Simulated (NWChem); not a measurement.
# the pair C2H2···CuSH, step by step

Aim: the energy (singlet C2H3CuS, SVWN5/def2-TZVP), then a single-point energy (singlet C2H2, SVWN5/def2-TZVP), then a single-point energy (singlet CuSH, SVWN5/def2-TZVP), then a single-point energy (singlet C2H2, SVWN5/def2-TZVP), then the energy (singlet CuSH, SVWN5/def2-TZVP) of C2H3CuS and its partners. 

The results are computed with NWChem 7.3.0.

### Step 1. The system as given

C2H3CuS has 7 atoms, charge 0, and is taken as a singlet. The two molecules were placed rigidly side by side, at 1.3 times their contact distance; the pair isn't optimised.

Bond lengths: C1–C2 1.197 Å, S5–Cu6 2.117 Å, C1–H3 1.065 Å, C2–H4 1.065 Å, S5–H7 1.346 Å. Angles: C1–C2–H4 180.0°, C2–C1–H3 180.0°, Cu6–S5–H7 93.6°.

### Step 2. A single-point energy at SVWN5/def2-TZVP (run 1)

Contents of input.nw:

```
echo
start input
memory total 2200 mb
charge 0

geometry noautosym nocenter noautoz
  C        0.155500      -0.542100       0.200400
  C       -0.155500       0.542100      -0.200400
  H        0.432200      -1.506500       0.556900
  H       -0.432200       1.506500      -0.556900
  S        1.061470       3.046700       3.403610
  Cu       1.714380       5.032400       3.740740
  H        0.910690       2.784180       4.715190
end

basis spherical bse
  * library def2-TZVP
end

dft
  xc slater vwn_5
  grid fine
  convergence energy 1e-08
  iterations 100
  mulliken
  print low
end

task dft
```

On the command line:

```sh
nwchem input.nw > input.out
```

Output:

```text
[...]
 d= 0,ls=0.0,diis     1  -2111.6067056361 -2.32D+03  2.45D+00  4.89D+00     5.6
[...]
 d= 0,ls=0.5,diis    70  -2111.8467663264 -8.06D-09  7.00D-07  2.03D-08   270.1
         Total DFT energy =    -2111.846766332836
      One electron energy =    -3363.613292165978
           Coulomb energy =     1139.257087945055
    Exchange-Corr. energy =      -99.774966613356
 Nuclear repulsion energy =      212.284404501445
[...]
      Total Density - Mulliken Population Analysis
     ---------------------------------------------
    Atom       Charge   Shell Charges
 -----------   ------   -------------------------------------------------------
    1 C    6     6.22   0.84  1.13  0.57  0.48  0.12  1.33  1.24  0.49  0.01  0.00  0.01
    2 C    6     6.21   0.84  1.13  0.57  0.47  0.13  1.33  1.24  0.48  0.01  0.00  0.01
    3 H    1     0.78   0.25  0.44  0.07  0.02
    4 H    1     0.79   0.25  0.44  0.07  0.02
    5 S   16    16.40   2.01  0.46  1.49  1.13  0.76  4.18  1.66  0.98  2.23  1.41  0.03  0.05  0.01
    6 Cu  29    28.77   2.00  2.00  1.21  0.78  0.70  0.06  5.98  4.81  1.20  0.17  5.44  2.98  1.34  0.10  0.00
    7 H    1     0.83   0.23  0.46  0.12  0.02
[...]
```

It took 4.6 min on 1 thread of Intel Xeon Platinum 8375C at 2.90GHz (Ice Lake), shared host; peak memory 0.13 GiB.

### Step 3. C2H2: the energy at SVWN5/def2-TZVP (run 2)

Contents of a.nw:

```
start a
title "C2H2"
memory total 2200 mb
geometry units angstroms noautosym nocenter noautoz
 C     0.155500   -0.542100    0.200400
 C    -0.155500    0.542100   -0.200400
 H     0.432200   -1.506500    0.556900
 H    -0.432200    1.506500   -0.556900
end
basis spherical bse
 * library def2-TZVP
end
dft
 xc slater vwn_5
 grid fine
 convergence energy 1e-08
 iterations 100
 mulliken
 noprint "final vectors analysis"
end
task dft energy
```

On the command line:

```sh
nwchem a.nw > a.out
```

Output:

```text
[...]
          Wavefunction type:  closed shell.
          No. of atoms     :     4
          No. of electrons :    14
[...]
          Charge           :     0
          Spin multiplicity:     1
[...]
          AO basis - number of functions:    74
[...]
              XC Information
              --------------
                        Slater Exchange Functional  1.000 local
                      VWN V Correlation Functional  1.000 local
[...]
 d= 0,ls=0.0,diis     1    -76.5907095600 -1.01D+02  7.18D-03  6.71D-01     0.6
[...]
 d= 0,ls=0.0,diis     7    -76.6226346450 -1.77D-09  2.44D-08  7.66D-13     2.7
         Total DFT energy =      -76.622634644995
      One electron energy =     -152.071856539582
           Coulomb energy =       61.326633372029
    Exchange-Corr. energy =      -10.722818088410
 Nuclear repulsion energy =       24.845406610968
[...]
      Total Density - Mulliken Population Analysis
     ---------------------------------------------
    Atom       Charge   Shell Charges
 -----------   ------   -------------------------------------------------------
    1 C    6     6.22   0.84  1.13  0.57  0.48  0.12  1.33  1.24  0.49  0.01  0.00  0.01
    2 C    6     6.22   0.84  1.13  0.57  0.48  0.12  1.33  1.24  0.49  0.01  0.00  0.01
    3 H    1     0.78   0.25  0.44  0.07  0.02
    4 H    1     0.78   0.25  0.44  0.07  0.02
[...]
```

Run time: 3.3 s. Hardware: 1 thread of Intel Xeon Platinum 8375C at 2.90GHz (Ice Lake), shared host; peak memory 0.11 GiB.

### Step 4. CuSH: a single-point energy at SVWN5/def2-TZVP (run 3)

Contents of job.nw:

```
start job
title "CuHS energy"
memory total 2200 mb

geometry noautosym nocenter noautoz
  S        1.061470       3.046700       3.403610
  Cu       1.714380       5.032400       3.740740
  H        0.910690       2.784180       4.715190
end

basis spherical bse
  S library def2-TZVP
  Cu library def2-TZVP
  H library def2-TZVP
end

dft
  xc slater vwn_5
  grid fine
  convergence energy 1e-08
  iterations 100
  mulliken
  noprint "final vectors analysis"
end

task dft energy
```

On the command line:

```sh
nwchem job.nw > job.out
```

Output:

```text
Northwest Computational Chemistry Package (NWChem) 7.3.0
             --------------------------------------------------------

           Job information
           ---------------

    nwchem branch   = 7.3.0
    use scalapack   = T
    input           = job.nw
    prefix          = job.
    data base       = ./job.db
    status          = startup
    nproc           =        1

           Memory information
           ------------------

    heap     =     72089594 doubles =      550.0 Mbytes
    stack    =     72089599 doubles =      550.0 Mbytes
    global   =    144179200 doubles =     1100.0 Mbytes (distinct from heap & stack)
    total    =    288358393 doubles =     2200.0 Mbytes
    verify   = yes
    hardfail = no

           Directory information
           ---------------------

  0 permanent = .
  0 scratch   = .

                                NWChem Input Module
                                -------------------

                                    CuHS energy
                                    -----------

[... 23 lines left out ...]
            Nuclear Dipole moment (a.u.)
[... 63 lines left out ...]
  convergence criterion.
[... 16 lines left out ...]
          Convergence on density requested:  1.00D-05
[... 19 lines left out ...]
          Spatial weights used:  Erf1
[... 3 lines left out ...]
          Convergence aids based upon iterative change in
[... 27 lines left out ...]
 Total energy =   -2036.831910
[... 1 line left out ...]
 2-e energy   =     923.743474
[... 16 lines left out ...]
 Grid_pts file          = ./job.gridpts.0
 Record size in doubles =  12289        No. of grid_pts per rec  =   3070
 Max. records in memory =    114        Max. recs in file   = *********

           Memory utilization after 1st SCF pass:
           Heap Space remaining (MW):       37.12            37120418
          Stack Space remaining (MW):       72.09            72089004

   convergence    iter        energy       DeltaE   RMS-Dens  Diis-err    time
 ---------------- ----- ----------------- --------- --------- ---------  ------
 d= 0,ls=0.0,diis     1  -2035.0163132442 -2.16D+03  8.96D-02  4.22D+00     2.5
 d= 0,ls=0.5,diis     2  -2015.5336673787  1.95D+01  2.40D-02  2.52D+02     4.0
 d= 0,ls=0.5,diis     3  -2024.5004270756 -8.97D+00  1.89D-02  1.61D+02     5.5
[... 5 lines of this table left out ...]
 d= 0,ls=0.5,diis     9  -2034.9042920476 -5.04D-02  2.24D-03  8.67D-02    14.5
  Resetting Diis
 d= 0,ls=0.5,diis    10  -2034.9231186609 -1.88D-02  1.81D-03  4.40D-02    16.0
 d= 0,ls=0.5,diis    11  -2034.9280165755 -4.90D-03  3.00D-03  9.31D-02    17.5
 d= 0,ls=0.5,diis    12  -2034.9063549319  2.17D-02  1.56D-03  8.36D-01    19.0
[... 54 lines of this table left out ...]
 d= 0,ls=0.5,diis    67  -2035.2240797599 -1.88D-07  5.03D-06  2.08D-06   102.0
```

Wall time 1.7 min (1 thread of Intel Xeon Platinum 8375C at 2.90GHz (Ice Lake), shared host).

The run was cut off at its time limit.

### Step 5. C2H2 among ghost functions: a single-point energy at SVWN5/def2-TZVP (with ghost functions) (run 4)

Contents of c2h2.nw:

```
START c2h2
TITLE "C2H2"
memory total 2200 mb
charge 0
GEOMETRY units angstrom noautosym nocenter noautoz
C      0.155500    -0.542100     0.200400
C     -0.155500     0.542100    -0.200400
H      0.432200    -1.506500     0.556900
H     -0.432200     1.506500    -0.556900
bqS      1.061470     3.046700     3.403610
bqCu     1.714380     5.032400     3.740740
bqH      0.910690     2.784180     4.715190
END
BASIS spherical bse
C library def2-TZVP
H library def2-TZVP
bqS library S def2-TZVP
bqCu library Cu def2-TZVP
bqH library H def2-TZVP
END
DFT
xc slater vwn_5
grid fine
convergence energy 1e-08
iterations 100
mulliken
print low
END
TASK dft energy
```

On the command line:

```sh
nwchem c2h2.nw > c2h2.out
```

Output:

```text
[...]
 d= 0,ls=0.0,diis     1    -76.5907201257 -1.01D+02  3.28D-03  6.72D-01     3.0
[...]
 d= 0,ls=0.0,diis     7    -76.6226488251  9.16D-09  7.41D-07  1.21D-07    17.7
         Total DFT energy =      -76.622648825067
      One electron energy =     -152.071066609551
           Coulomb energy =       61.325734681561
    Exchange-Corr. energy =      -10.722723508045
 Nuclear repulsion energy =       24.845406610968
[...]
      Total Density - Mulliken Population Analysis
     ---------------------------------------------
    Atom       Charge   Shell Charges
 -----------   ------   -------------------------------------------------------
    1 C    6     6.22   0.84  1.13  0.57  0.48  0.12  1.33  1.24  0.49  0.01  0.00  0.01
    2 C    6     6.22   0.84  1.13  0.57  0.47  0.12  1.33  1.24  0.49  0.01  0.00  0.01
    3 H    1     0.78   0.25  0.44  0.07  0.02
    4 H    1     0.78   0.25  0.44  0.07  0.02
    5 X    0     0.00  -0.00 -0.00  0.00 -0.00  0.00  0.00 -0.00  0.00 -0.00  0.00  0.00  0.00  0.00
    6 X    0     0.00  -0.00 -0.00 -0.00  0.00 -0.00  0.00 -0.00  0.00 -0.00  0.00 -0.00  0.00 -0.00  0.00 -0.00
    7 X    0     0.00   0.00 -0.00  0.00 -0.00
[...]
```

Run time: 18 s. Hardware: 1 thread of Intel Xeon Platinum 8375C at 2.90GHz (Ice Lake), shared host; peak memory 0.13 GiB.

### Step 6. CuSH among ghost functions: the energy at SVWN5/def2-TZVP (with ghost functions) (run 5)

Contents of a.nw:

```
start a
title "CuHS"
memory stack 880 mb heap 220 mb global 1100 mb

geometry units au noautosym nocenter noautoz
 S    2.00588759   5.75742858   6.43189074
 Cu   3.23970867   9.50985775   7.06897410
 H    1.72095468   5.26133768   8.91041773
 bqC      0.293852    -1.024421     0.378701
 bqC     -0.293852     1.024421    -0.378701
 bqH      0.816740    -2.846872     1.052388
 bqH     -0.816740     2.846872    -1.052388
end

basis spherical bse
 S library def2-TZVP
 Cu library def2-TZVP
 H library def2-TZVP
 bqC library C def2-TZVP
 bqH library H def2-TZVP
end

dft
 xc slater vwn_5
 grid fine
 convergence energy 1e-08
 iterations 100
 mulliken
 print low
end

task dft energy
```

On the command line:

```sh
nwchem a.nw > a.out
```

Output:

```text
[...]
 d= 0,ls=0.0,diis     1  -2035.0163603678 -2.16D+03  5.22D-02  4.22D+00     5.2
[...]
 d= 0,ls=0.5,diis    70  -2035.2241466331 -8.39D-09  6.99D-07  2.70D-08   264.5
         Total DFT energy =    -2035.224146639624
      One electron energy =    -3092.899522311981
           Coulomb energy =     1018.519776118235
    Exchange-Corr. energy =      -89.053153234273
 Nuclear repulsion energy =      128.208752788394
[...]
      Total Density - Mulliken Population Analysis
     ---------------------------------------------
    Atom       Charge   Shell Charges
 -----------   ------   -------------------------------------------------------
    1 S   16    16.40   2.01  0.46  1.49  1.13  0.76  4.18  1.66  0.98  2.23  1.41  0.03  0.05  0.01
    2 Cu  29    28.76   2.00  2.00  1.21  0.78  0.70  0.05  5.98  4.81  1.20  0.17  5.44  2.98  1.34  0.10  0.00
    3 H    1     0.83   0.23  0.46  0.12  0.02
    4 X    0     0.00   0.00 -0.00  0.00 -0.00  0.00  0.00 -0.00  0.00 -0.00  0.00  0.00
    5 X    0    -0.00   0.00 -0.00 -0.00  0.00 -0.00  0.00 -0.00  0.00 -0.00 -0.00  0.00
    6 X    0     0.00   0.00  0.00  0.00  0.00
    7 X    0     0.00   0.00 -0.00  0.00 -0.00
[...]
```

Run time: 4.5 min. Hardware: 1 thread of Intel Xeon Platinum 8375C at 2.90GHz (Ice Lake), shared host; peak memory 0.13 GiB.

### Step 7. What came out

| quantity | value |
| --- | --- |
| run 1, SVWN5/def2-TZVP: total energy | -2111.84677 Eh |
| C2H2: total energy | -76.62263 Eh |
| C2H2: dipole moment | 0.00 D |
| C2H2 among ghost functions: total energy | -76.62265 Eh |
| CuSH among ghost functions: total energy | -2035.22415 Eh |
| CuSH | no result (timeout) |
| interaction energy of the rigid parts C2H2 and CuSH (parts in the whole basis, counterpoise; closest atoms 4.50 Å apart) | 0.001 eV |

What this shows: The interaction energy of the rigid parts C2H2 and CuSH (parts in the whole basis, counterpoise; closest atoms 4.50 Å apart) is 0.00 eV (0.0 kcal/mol). 1 of the 5 runs did not end normally.
